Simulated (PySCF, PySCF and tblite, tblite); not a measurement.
# C5H4O2: conformers and averaged spectra, part 2 of 4

PySCF and tblite. Atoms count from 0.

### 10 Shieldings, conformer 1: PBE0/pcSseg-1 in cyclohexane

What the job is given:

```
{"job": {"xc": "PBE0", "basis": "pcSseg-1", "solvent": "cyclohexane", "kind": "nmr", "pop": false}, "charge": 0, "multiplicity": 1}
O      2.695753     0.677134    -0.849532
C      2.015182    -0.211880    -0.396991
C      0.588759    -0.085230    -0.131427
C     -0.296132     0.951036    -0.302988
C     -1.555930     0.470349     0.140506
C     -1.339600    -0.819896     0.547787
O     -0.055916    -1.160218     0.388265
H      2.435005    -1.217158    -0.142739
H     -0.045626     1.930920    -0.702605
H     -2.503716     1.003641     0.159152
H     -1.994327    -1.584481     0.959451
```

Output:

```text
coarse grid: 10088 points
cycle   1  E = -342.7395151303  dE =  1.451e+00  |g| = 8.158e-01  |ddm| = 3.207e+00
cycle   2  E = -342.3437988167  dE =  3.957e-01  |g| = 1.629e+00  |ddm| = 2.866e+00
cycle   3  E = -342.8671050661  dE = -5.233e-01  |g| = 1.459e-01  |ddm| = 2.259e+00
cycle   4  E = -342.8702778000  dE = -3.173e-03  |g| = 8.702e-02  |ddm| = 1.633e-01
cycle   5  E = -342.8715661922  dE = -1.288e-03  |g| = 1.995e-02  |ddm| = 6.399e-02
cycle   6  E = -342.8716363751  dE = -7.018e-05  |g| = 7.655e-03  |ddm| = 1.747e-02
cycle   7  E = -342.8716491027  dE = -1.273e-05  |g| = 2.542e-03  |ddm| = 7.482e-03
cycle   8  E = -342.8716505785  dE = -1.476e-06  |g| = 5.928e-04  |ddm| = 2.812e-03
final grid: 99944 points
cycle   9  E = -342.9331829160  dE = -5.146e-06  |g| = 1.357e-02  |ddm| = 3.084e-02
cycle  10  E = -342.9330984287  dE =  8.449e-05  |g| = 2.526e-02  |ddm| = 2.856e-02
cycle  11  E = -342.9332168276  dE = -1.184e-04  |g| = 1.682e-03  |ddm| = 2.038e-02
cycle  12  E = -342.9332173603  dE = -5.326e-07  |g| = 3.611e-04  |ddm| = 1.600e-03
cycle  13  E = -342.9332173805  dE = -2.021e-08  |g| = 1.505e-04  |ddm| = 3.341e-04
cycle  14  E = -342.9332173847  dE = -4.205e-09  |g| = 4.494e-05  |ddm| = 1.459e-04
cycle  15  E = -342.9332173852  dE = -4.812e-10  |g| = 8.959e-06  |ddm| = 4.245e-05
converged SCF energy = -342.9332173852

GIAO shielding tensors (ppm)
atom      isotropic    diamagn.    paramagn.     s11        s22        s33       span
  0 O     -283.818     398.737    -682.555   -879.020   -365.267    392.833   1271.853
  1 C        1.728     242.233    -240.504    -84.433     -3.155     92.774    177.207
  2 C       26.849     260.710    -233.862    -45.089     29.321     96.314    141.403
  3 C       62.069     252.024    -189.956    -19.621     36.180    169.647    189.268
  4 C       65.714     255.754    -190.040    -18.805     57.015    158.932    177.737
  5 C       31.822     251.361    -219.539    -51.612     39.369    107.709    159.321
  6 O       26.085     398.333    -372.248   -136.540    -40.455    255.250    391.790
  7 H       21.534      25.973      -4.439     18.755     22.120     23.729      4.974
  8 H       23.616      31.835      -8.219     21.124     24.390     25.334      4.210
  9 H       24.373      30.253      -5.881     22.230     25.298     25.590      3.360
 10 H       23.593      29.219      -5.626     20.596     24.925     25.257      4.661
```

Run time: 9.9 s. Hardware: 1 thread of Arm Neoverse V2, shared host; peak memory 0.73 GiB.

In short: HOMO -7.25 eV, LUMO -1.80 eV; dipole 4.05 D.

### 11 Single-point energy, conformer 1: PBE0/def2-TZVP in cyclohexane

The job, as its differences from that of step 10:

```diff
@@ -1,2 +1,2 @@
-{"job": {"xc": "PBE0", "basis": "pcSseg-1", "solvent": "cyclohexane", "kind": "nmr", "pop": false}, "charge": 0, "multiplicity": 1}
+{"job": {"xc": "PBE0", "basis": "def2-TZVP", "solvent": "cyclohexane", "kind": "sp"}, "charge": 0, "multiplicity": 1}
 O      2.695753     0.677134    -0.849532
```

Output:

```text
coarse grid: 10088 points
cycle   1  E = -342.9746706677  dE =  1.445e+00  |g| = 8.359e-01  |ddm| = 2.856e+00
cycle   2  E = -342.5465685537  dE =  4.281e-01  |g| = 1.691e+00  |ddm| = 5.163e+00
cycle   3  E = -343.1060687036  dE = -5.595e-01  |g| = 1.614e-01  |ddm| = 4.402e+00
cycle   4  E = -343.1100124898  dE = -3.944e-03  |g| = 9.498e-02  |ddm| = 1.711e-01
cycle   5  E = -343.1115486882  dE = -1.536e-03  |g| = 2.228e-02  |ddm| = 8.224e-02
cycle   6  E = -343.1116339717  dE = -8.528e-05  |g| = 8.492e-03  |ddm| = 1.658e-02
cycle   7  E = -343.1116491122  dE = -1.514e-05  |g| = 2.794e-03  |ddm| = 7.208e-03
cycle   8  E = -343.1116509243  dE = -1.812e-06  |g| = 6.619e-04  |ddm| = 4.946e-03
final grid: 99944 points
cycle   9  E = -343.0998601302  dE = -3.560e-05  |g| = 1.270e-02  |ddm| = 8.592e-02
cycle  10  E = -343.0997865216  dE =  7.361e-05  |g| = 2.360e-02  |ddm| = 2.788e-02
cycle  11  E = -343.0998888201  dE = -1.023e-04  |g| = 1.813e-03  |ddm| = 2.332e-02
cycle  12  E = -343.0998894165  dE = -5.964e-07  |g| = 4.860e-04  |ddm| = 2.880e-03
cycle  13  E = -343.0998894475  dE = -3.103e-08  |g| = 2.236e-04  |ddm| = 4.148e-04
cycle  14  E = -343.0998894574  dE = -9.926e-09  |g| = 4.994e-05  |ddm| = 1.675e-04
cycle  15  E = -343.0998894580  dE = -5.546e-10  |g| = 1.347e-05  |ddm| = 4.378e-05
converged SCF energy = -343.0998894580
```

Wall time 12 s (1 thread of Arm Neoverse V2, shared host); peak memory 0.87 GiB.

Key values: HOMO -7.17 eV, LUMO -1.81 eV; dipole 4.12 D.

### 12 Shieldings, conformer 2: PBE0/pcSseg-1 in cyclohexane

What the job is given:

```
{"job": {"xc": "PBE0", "basis": "pcSseg-1", "solvent": "cyclohexane", "kind": "nmr", "pop": false}, "charge": 0, "multiplicity": 1}
O      2.675587     1.230805     0.210333
C      2.052220     0.203667     0.107348
C      0.600296     0.101036     0.058658
C     -0.220495    -0.998467    -0.033080
C     -1.550631    -0.501460    -0.028936
C     -1.431548     0.859709     0.063670
O     -0.147745     1.226723     0.117022
H      2.556957    -0.793741     0.042306
H      0.103766    -2.035611    -0.093339
H     -2.476002    -1.069883    -0.085284
H     -2.163529     1.663374     0.099902
```

Output:

```text
coarse grid: 10088 points
cycle   1  E = -342.7361352790  dE =  1.463e+00  |g| = 8.227e-01  |ddm| = 3.211e+00
cycle   2  E = -342.3238756772  dE =  4.123e-01  |g| = 1.660e+00  |ddm| = 2.794e+00
cycle   3  E = -342.8664441289  dE = -5.426e-01  |g| = 1.359e-01  |ddm| = 2.207e+00
cycle   4  E = -342.8693800085  dE = -2.936e-03  |g| = 8.018e-02  |ddm| = 1.597e-01
cycle   5  E = -342.8707328520  dE = -1.353e-03  |g| = 1.632e-02  |ddm| = 6.920e-02
cycle   6  E = -342.8707915005  dE = -5.865e-05  |g| = 4.847e-03  |ddm| = 1.535e-02
cycle   7  E = -342.8707962349  dE = -4.734e-06  |g| = 1.933e-03  |ddm| = 4.951e-03
final grid: 99944 points
cycle   8  E = -342.9319153647  dE = -1.623e-06  |g| = 1.412e-02  |ddm| = 3.240e-02
cycle   9  E = -342.9318117270  dE =  1.036e-04  |g| = 2.735e-02  |ddm| = 3.173e-02
cycle  10  E = -342.9319524469  dE = -1.407e-04  |g| = 1.722e-03  |ddm| = 2.297e-02
cycle  11  E = -342.9319530704  dE = -6.235e-07  |g| = 3.216e-04  |ddm| = 1.556e-03
cycle  12  E = -342.9319530899  dE = -1.949e-08  |g| = 1.349e-04  |ddm| = 3.306e-04
cycle  13  E = -342.9319530937  dE = -3.766e-09  |g| = 3.840e-05  |ddm| = 1.213e-04
cycle  14  E = -342.9319530940  dE = -3.072e-10  |g| = 1.239e-05  |ddm| = 3.995e-05
converged SCF energy = -342.9319530940

GIAO shielding tensors (ppm)
atom      isotropic    diamagn.    paramagn.     s11        s22        s33       span
  0 O     -284.337     395.943    -680.280   -890.246   -366.837    404.071   1294.316
  1 C        5.053     243.351    -238.298    -86.373      9.807     91.725    178.098
  2 C       28.009     257.852    -229.843    -30.558     15.494     99.090    129.648
  3 C       54.877     253.598    -198.721    -26.838     27.161    164.309    191.148
  4 C       66.641     255.581    -188.940    -17.391     57.745    159.569    176.960
  5 C       31.342     251.405    -220.063    -55.099     41.871    107.253    162.352
  6 O       31.149     396.941    -365.792   -134.182    -39.936    267.565    401.747
  7 H       21.727      26.829      -5.102     18.720     22.577     23.883      5.164
  8 H       23.998      31.629      -7.631     22.529     24.201     25.263      2.734
  9 H       24.458      30.219      -5.760     22.468     25.236     25.670      3.202
 10 H       23.517      29.121      -5.604     20.322     24.851     25.380      5.058
```

Wall time 9.8 s (1 thread of Arm Neoverse V2, shared host); peak memory 0.75 GiB.

This run: HOMO -7.29 eV, LUMO -1.76 eV; dipole 4.69 D.

### 13 Single-point energy, conformer 2: PBE0/def2-TZVP in cyclohexane

The job, as its differences from that of step 12:

```diff
@@ -1,2 +1,2 @@
-{"job": {"xc": "PBE0", "basis": "pcSseg-1", "solvent": "cyclohexane", "kind": "nmr", "pop": false}, "charge": 0, "multiplicity": 1}
+{"job": {"xc": "PBE0", "basis": "def2-TZVP", "solvent": "cyclohexane", "kind": "sp"}, "charge": 0, "multiplicity": 1}
 O      2.675587     1.230805     0.210333
```

Output:

```text
coarse grid: 10088 points
cycle   1  E = -342.9723714153  dE =  1.456e+00  |g| = 8.420e-01  |ddm| = 2.838e+00
cycle   2  E = -342.5251837880  dE =  4.472e-01  |g| = 1.725e+00  |ddm| = 5.610e+00
cycle   3  E = -343.1062766925  dE = -5.811e-01  |g| = 1.511e-01  |ddm| = 4.782e+00
cycle   4  E = -343.1099243555  dE = -3.648e-03  |g| = 8.835e-02  |ddm| = 1.584e-01
cycle   5  E = -343.1115436416  dE = -1.619e-03  |g| = 1.759e-02  |ddm| = 8.233e-02
cycle   6  E = -343.1116097819  dE = -6.614e-05  |g| = 5.123e-03  |ddm| = 1.430e-02
cycle   7  E = -343.1116152067  dE = -5.425e-06  |g| = 1.897e-03  |ddm| = 7.268e-03
final grid: 99944 points
cycle   8  E = -343.0996825790  dE = -3.262e-05  |g| = 1.343e-02  |ddm| = 8.644e-02
cycle   9  E = -343.0995889874  dE =  9.359e-05  |g| = 2.594e-02  |ddm| = 3.652e-02
cycle  10  E = -343.0997154734  dE = -1.265e-04  |g| = 1.887e-03  |ddm| = 3.009e-02
cycle  11  E = -343.0997161838  dE = -7.105e-07  |g| = 4.428e-04  |ddm| = 2.616e-03
cycle  12  E = -343.0997162189  dE = -3.512e-08  |g| = 1.908e-04  |ddm| = 4.078e-04
cycle  13  E = -343.0997162271  dE = -8.157e-09  |g| = 4.298e-05  |ddm| = 1.887e-04
cycle  14  E = -343.0997162275  dE = -3.544e-10  |g| = 1.617e-05  |ddm| = 4.536e-05
converged SCF energy = -343.0997162275
```

Wall time 12 s (1 thread of Arm Neoverse V2, shared host); peak memory 0.88 GiB.

In short: HOMO -7.22 eV, LUMO -1.77 eV; dipole 4.74 D.

### 14 Boltzmann average: properties at PBE0/pcSseg-1 in cyclohexane

What the job is given:

```
{"job": {"study": "conf", "smiles": "O=Cc1ccco1", "search": {"seed": 5111, "n_embed": 90, "ff_keep": 14, "window": 4.0, "nmax": 5, "temps": [220, 260, 298.15, 340, 380], "t_ref": 298.15, "order": 0.002, "geom": true}, "level": {"nmr": {"xc": "PBE0", "basis": "pcSseg-1", "solvent": "cyclohexane"}, "sp": {"xc": "PBE0", "basis": "def2-TZVP", "solvent": "cyclohexane"}}, "kind": "conf"}, "charge": 0, "multiplicity": 1}
O      2.695753     0.677134    -0.849532
C      2.015182    -0.211880    -0.396991
C      0.588759    -0.085230    -0.131427
C     -0.296132     0.951036    -0.302988
C     -1.555930     0.470349     0.140506
C     -1.339600    -0.819896     0.547787
O     -0.055916    -1.160218     0.388265
H      2.435005    -1.217158    -0.142739
H     -0.045626     1.930920    -0.702605
H     -2.503716     1.003641     0.159152
H     -1.994327    -1.584481     0.959451
```

Output:

```text
conformer  sym    E(xTB)   E(DFT)   G(298.15 K)  weight  dipole/D
    1     Cs      0.000    0.000    0.000   0.5539    4.118
    2     Cs      1.657    0.121    0.128   0.4461    4.744

mean shielding (ppm) by class
class atoms           220 K      260 K   298.15 K      340 K      380 K
  0 O  0           -284.041   -284.046    -284.05   -284.052   -284.054
  1 C  1              3.156      3.189      3.211      3.229      3.241
  2 C  2             27.347     27.358     27.366     27.372     27.377
  3 C  3             58.981     58.909     58.861     58.823     58.797
  4 C  4             66.112     66.122     66.128     66.133     66.136
  5 C  5             31.616     31.611     31.608     31.605     31.604
  6 O  6             28.259      28.31     28.344     28.371     28.389
  7 H  7             21.617     21.619      21.62     21.621     21.622
  8 H  8              23.78     23.784     23.786     23.788      23.79
  9 H  9             24.409      24.41     24.411     24.411     24.411
 10 H  10             23.56      23.56     23.559     23.559     23.558
```

Wall time 44 s (1 thread of Arm Neoverse V2, shared host). This counts the runs that the step sums up.

Against the first level, at 298 K (shifts, ppm; largest changes first):

| atoms | PBE0/pcSseg-1 | PBE0/pcSseg-1 in cyclohexane | change |
| --- | --- | --- | --- |
| O0 | 646.5 | 622.3 | -24.1 |
| C3 | 123.2 | 126.0 | +2.8 |
| C5 | 151.1 | 153.2 | +2.1 |
| O6 | 308.3 | 309.9 | +1.7 |
| C1 | 180.0 | 181.6 | +1.6 |
| C4 | 118.0 | 118.7 | +0.7 |
| H10 | 7.53 | 7.70 | +0.17 |
| H9 | 6.72 | 6.85 | +0.13 |
| H8 | 7.37 | 7.47 | +0.10 |
| C2 | 157.4 | 157.5 | +0.1 |

Weights: from PBE0/def2-TZVP energies 1: 69 %, 2: 31 %; from PBE0/def2-TZVP in cyclohexane energies 1: 55 %, 2: 45 % (with a dispersion term where the level has one and the same thermal terms, so they don't follow from the SCF energies alone). Times: 46 s and 44 s.

### 15 Shieldings, conformer 1: PBE0/pcSseg-1 in chloroform

What the job is given:

```
{"job": {"xc": "PBE0", "basis": "pcSseg-1", "solvent": "chloroform", "kind": "nmr", "pop": false}, "charge": 0, "multiplicity": 1}
O      2.695753     0.677134    -0.849532
C      2.015182    -0.211880    -0.396991
C      0.588759    -0.085230    -0.131427
C     -0.296132     0.951036    -0.302988
C     -1.555930     0.470349     0.140506
C     -1.339600    -0.819896     0.547787
O     -0.055916    -1.160218     0.388265
H      2.435005    -1.217158    -0.142739
H     -0.045626     1.930920    -0.702605
H     -2.503716     1.003641     0.159152
H     -1.994327    -1.584481     0.959451
```

Output:

```text
coarse grid: 10088 points
cycle   1  E = -342.7475531261  dE =  1.443e+00  |g| = 8.075e-01  |ddm| = 3.207e+00
cycle   2  E = -342.3984190510  dE =  3.491e-01  |g| = 1.560e+00  |ddm| = 2.636e+00
cycle   3  E = -342.8709020487  dE = -4.725e-01  |g| = 1.331e-01  |ddm| = 2.038e+00
cycle   4  E = -342.8736300034  dE = -2.728e-03  |g| = 7.680e-02  |ddm| = 1.454e-01
cycle   5  E = -342.8746643379  dE = -1.034e-03  |g| = 1.726e-02  |ddm| = 5.694e-02
cycle   6  E = -342.8747169769  dE = -5.264e-05  |g| = 6.388e-03  |ddm| = 1.439e-02
cycle   7  E = -342.8747254011  dE = -8.424e-06  |g| = 2.249e-03  |ddm| = 6.040e-03
final grid: 99944 points
cycle   8  E = -342.9362310924  dE =  4.041e-06  |g| = 1.558e-02  |ddm| = 3.183e-02
cycle   9  E = -342.9361188388  dE =  1.123e-04  |g| = 2.892e-02  |ddm| = 3.274e-02
cycle  10  E = -342.9362768519  dE = -1.580e-04  |g| = 1.220e-03  |ddm| = 2.248e-02
cycle  11  E = -342.9362771247  dE = -2.728e-07  |g| = 3.418e-04  |ddm| = 1.140e-03
cycle  12  E = -342.9362771440  dE = -1.927e-08  |g| = 1.405e-04  |ddm| = 3.364e-04
cycle  13  E = -342.9362771480  dE = -4.032e-09  |g| = 2.419e-05  |ddm| = 1.245e-04
cycle  14  E = -342.9362771482  dE = -1.221e-10  |g| = 7.479e-06  |ddm| = 2.801e-05
converged SCF energy = -342.9362771482

GIAO shielding tensors (ppm)
atom      isotropic    diamagn.    paramagn.     s11        s22        s33       span
  0 O     -263.067     399.319    -662.386   -837.664   -345.420    393.882   1231.547
  1 C        0.504     242.343    -241.839    -83.030     -8.852     93.395    176.425
  2 C       26.926     260.625    -233.698    -45.280     29.858     96.201    141.481
  3 C       61.369     252.016    -190.647    -20.720     34.842    169.986    190.706
  4 C       65.448     255.531    -190.083    -18.754     56.015    159.083    177.837
  5 C       30.380     251.249    -220.868    -53.770     37.212    107.699    161.469
  6 O       26.268     398.434    -372.166   -135.328    -40.878    255.009    390.337
  7 H       21.542      25.921      -4.378     18.689     22.157     23.781      5.092
  8 H       23.524      31.786      -8.262     21.047     24.266     25.259      4.212
  9 H       24.253      30.140      -5.887     22.053     25.223     25.484      3.430
 10 H       23.452      29.044      -5.592     20.412     24.807     25.136      4.724
```

It took 9.3 s on 1 thread of Arm Neoverse V2, shared host; peak memory 0.75 GiB.

In short: HOMO -7.22 eV, LUMO -1.80 eV; dipole 4.40 D.

### 16 Single-point energy, conformer 1: PBE0/def2-TZVP in chloroform

The job, as its differences from that of step 15:

```diff
@@ -1,2 +1,2 @@
-{"job": {"xc": "PBE0", "basis": "pcSseg-1", "solvent": "chloroform", "kind": "nmr", "pop": false}, "charge": 0, "multiplicity": 1}
+{"job": {"xc": "PBE0", "basis": "def2-TZVP", "solvent": "chloroform", "kind": "sp"}, "charge": 0, "multiplicity": 1}
 O      2.695753     0.677134    -0.849532
```

Output:

```text
coarse grid: 10088 points
cycle   1  E = -342.9826630960  dE =  1.437e+00  |g| = 8.278e-01  |ddm| = 2.855e+00
cycle   2  E = -342.6021070620  dE =  3.806e-01  |g| = 1.624e+00  |ddm| = 4.808e+00
cycle   3  E = -343.1100180042  dE = -5.079e-01  |g| = 1.480e-01  |ddm| = 4.036e+00
cycle   4  E = -343.1134120356  dE = -3.394e-03  |g| = 8.477e-02  |ddm| = 1.537e-01
cycle   5  E = -343.1146713049  dE = -1.259e-03  |g| = 1.923e-02  |ddm| = 7.426e-02
cycle   6  E = -343.1147349755  dE = -6.367e-05  |g| = 7.140e-03  |ddm| = 1.460e-02
cycle   7  E = -343.1147450890  dE = -1.011e-05  |g| = 2.474e-03  |ddm| = 6.092e-03
cycle   8  E = -343.1147464927  dE = -1.404e-06  |g| = 5.889e-04  |ddm| = 4.287e-03
final grid: 99944 points
cycle   9  E = -343.1029388659  dE = -3.677e-05  |g| = 1.244e-02  |ddm| = 8.575e-02
cycle  10  E = -343.1028724695  dE =  6.640e-05  |g| = 2.270e-02  |ddm| = 2.695e-02
cycle  11  E = -343.1029664141  dE = -9.394e-05  |g| = 1.650e-03  |ddm| = 2.234e-02
cycle  12  E = -343.1029669056  dE = -4.915e-07  |g| = 4.559e-04  |ddm| = 2.634e-03
cycle  13  E = -343.1029669334  dE = -2.779e-08  |g| = 2.085e-04  |ddm| = 3.984e-04
cycle  14  E = -343.1029669419  dE = -8.507e-09  |g| = 4.273e-05  |ddm| = 1.495e-04
cycle  15  E = -343.1029669423  dE = -3.932e-10  |g| = 1.263e-05  |ddm| = 4.001e-05
converged SCF energy = -343.1029669423
```

It took 12 s on 1 thread of Arm Neoverse V2, shared host; peak memory 0.87 GiB.

This run: HOMO -7.14 eV, LUMO -1.82 eV; dipole 4.52 D.

### 17 Shieldings, conformer 2: PBE0/pcSseg-1 in chloroform

What the job is given:

```
{"job": {"xc": "PBE0", "basis": "pcSseg-1", "solvent": "chloroform", "kind": "nmr", "pop": false}, "charge": 0, "multiplicity": 1}
O      2.675587     1.230805     0.210333
C      2.052220     0.203667     0.107348
C      0.600296     0.101036     0.058658
C     -0.220495    -0.998467    -0.033080
C     -1.550631    -0.501460    -0.028936
C     -1.431548     0.859709     0.063670
O     -0.147745     1.226723     0.117022
H      2.556957    -0.793741     0.042306
H      0.103766    -2.035611    -0.093339
H     -2.476002    -1.069883    -0.085284
H     -2.163529     1.663374     0.099902
```

Output:

```text
coarse grid: 10088 points
cycle   1  E = -342.7463227751  dE =  1.453e+00  |g| = 8.113e-01  |ddm| = 3.210e+00
cycle   2  E = -342.3934000200  dE =  3.529e-01  |g| = 1.572e+00  |ddm| = 2.475e+00
cycle   3  E = -342.8708973070  dE = -4.775e-01  |g| = 1.258e-01  |ddm| = 1.913e+00
cycle   4  E = -342.8734971419  dE = -2.600e-03  |g| = 7.074e-02  |ddm| = 1.415e-01
cycle   5  E = -342.8745232709  dE = -1.026e-03  |g| = 1.475e-02  |ddm| = 5.829e-02
cycle   6  E = -342.8745698271  dE = -4.656e-05  |g| = 3.972e-03  |ddm| = 1.254e-02
cycle   7  E = -342.8745729635  dE = -3.136e-06  |g| = 1.449e-03  |ddm| = 3.909e-03
final grid: 99944 points
cycle   8  E = -342.9356702881  dE =  2.491e-07  |g| = 1.476e-02  |ddm| = 3.234e-02
cycle   9  E = -342.9355676526  dE =  1.026e-04  |g| = 2.763e-02  |ddm| = 3.057e-02
cycle  10  E = -342.9357109469  dE = -1.433e-04  |g| = 1.573e-03  |ddm| = 2.155e-02
cycle  11  E = -342.9357114432  dE = -4.964e-07  |g| = 3.306e-04  |ddm| = 1.369e-03
cycle  12  E = -342.9357114621  dE = -1.888e-08  |g| = 1.381e-04  |ddm| = 3.114e-04
cycle  13  E = -342.9357114658  dE = -3.682e-09  |g| = 3.825e-05  |ddm| = 1.190e-04
cycle  14  E = -342.9357114661  dE = -3.186e-10  |g| = 9.884e-06  |ddm| = 3.974e-05
converged SCF energy = -342.9357114661

GIAO shielding tensors (ppm)
atom      isotropic    diamagn.    paramagn.     s11        s22        s33       span
  0 O     -260.177     396.659    -656.836   -842.225   -344.709    406.405   1248.630
  1 C        3.478     243.385    -239.907    -85.034      2.898     92.569    177.604
  2 C       28.326     257.897    -229.570    -29.271     15.289     98.961    128.232
  3 C       53.036     253.224    -200.187    -29.306     23.988    164.426    193.732
  4 C       66.082     255.432    -189.350    -17.869     56.383    159.732    177.601
  5 C       30.348     251.341    -220.993    -56.643     40.478    107.209    163.853
  6 O       34.242     397.379    -363.136   -128.725    -37.122    268.574    397.299
  7 H       21.742      26.746      -5.005     18.650     22.665     23.909      5.259
  8 H       23.795      31.469      -7.673     22.309     23.997     25.080      2.771
  9 H       24.325      30.117      -5.792     22.296     25.124     25.557      3.260
 10 H       23.402      28.964      -5.562     20.158     24.791     25.257      5.099
```

It took 9.4 s on 1 thread of Arm Neoverse V2, shared host; peak memory 0.72 GiB.

In short: HOMO -7.26 eV, LUMO -1.75 eV; dipole 5.13 D.

### 18 Single-point energy, conformer 2: PBE0/def2-TZVP in chloroform

The job, as its differences from that of step 17:

```diff
@@ -1,2 +1,2 @@
-{"job": {"xc": "PBE0", "basis": "pcSseg-1", "solvent": "chloroform", "kind": "nmr", "pop": false}, "charge": 0, "multiplicity": 1}
+{"job": {"xc": "PBE0", "basis": "def2-TZVP", "solvent": "chloroform", "kind": "sp"}, "charge": 0, "multiplicity": 1}
 O      2.675587     1.230805     0.210333
```

Output:

```text
coarse grid: 10088 points
cycle   1  E = -342.9824150353  dE =  1.446e+00  |g| = 8.309e-01  |ddm| = 2.837e+00
cycle   2  E = -342.5965247907  dE =  3.859e-01  |g| = 1.637e+00  |ddm| = 4.932e+00
cycle   3  E = -343.1108270040  dE = -5.143e-01  |g| = 1.404e-01  |ddm| = 4.135e+00
cycle   4  E = -343.1140486570  dE = -3.222e-03  |g| = 7.900e-02  |ddm| = 1.428e-01
cycle   5  E = -343.1153094579  dE = -1.261e-03  |g| = 1.602e-02  |ddm| = 7.159e-02
cycle   6  E = -343.1153623467  dE = -5.289e-05  |g| = 4.448e-03  |ddm| = 1.274e-02
cycle   7  E = -343.1153661222  dE = -3.775e-06  |g| = 1.582e-03  |ddm| = 6.191e-03
final grid: 99944 points
cycle   8  E = -343.1034084324  dE = -3.036e-05  |g| = 1.418e-02  |ddm| = 8.559e-02
cycle   9  E = -343.1033126436  dE =  9.579e-05  |g| = 2.658e-02  |ddm| = 3.432e-02
cycle  10  E = -343.1034451041  dE = -1.325e-04  |g| = 1.699e-03  |ddm| = 2.779e-02
cycle  11  E = -343.1034456499  dE = -5.458e-07  |g| = 4.596e-04  |ddm| = 2.401e-03
cycle  12  E = -343.1034456824  dE = -3.249e-08  |g| = 2.063e-04  |ddm| = 3.783e-04
cycle  13  E = -343.1034456911  dE = -8.715e-09  |g| = 4.176e-05  |ddm| = 1.575e-04
cycle  14  E = -343.1034456914  dE = -3.492e-10  |g| = 1.344e-05  |ddm| = 5.632e-05
converged SCF energy = -343.1034456914
```

Run time: 11 s. Hardware: 1 thread of Arm Neoverse V2, shared host; peak memory 0.87 GiB.

Key values: HOMO -7.19 eV, LUMO -1.77 eV; dipole 5.23 D.

(Part 2 of 4 ends here.)
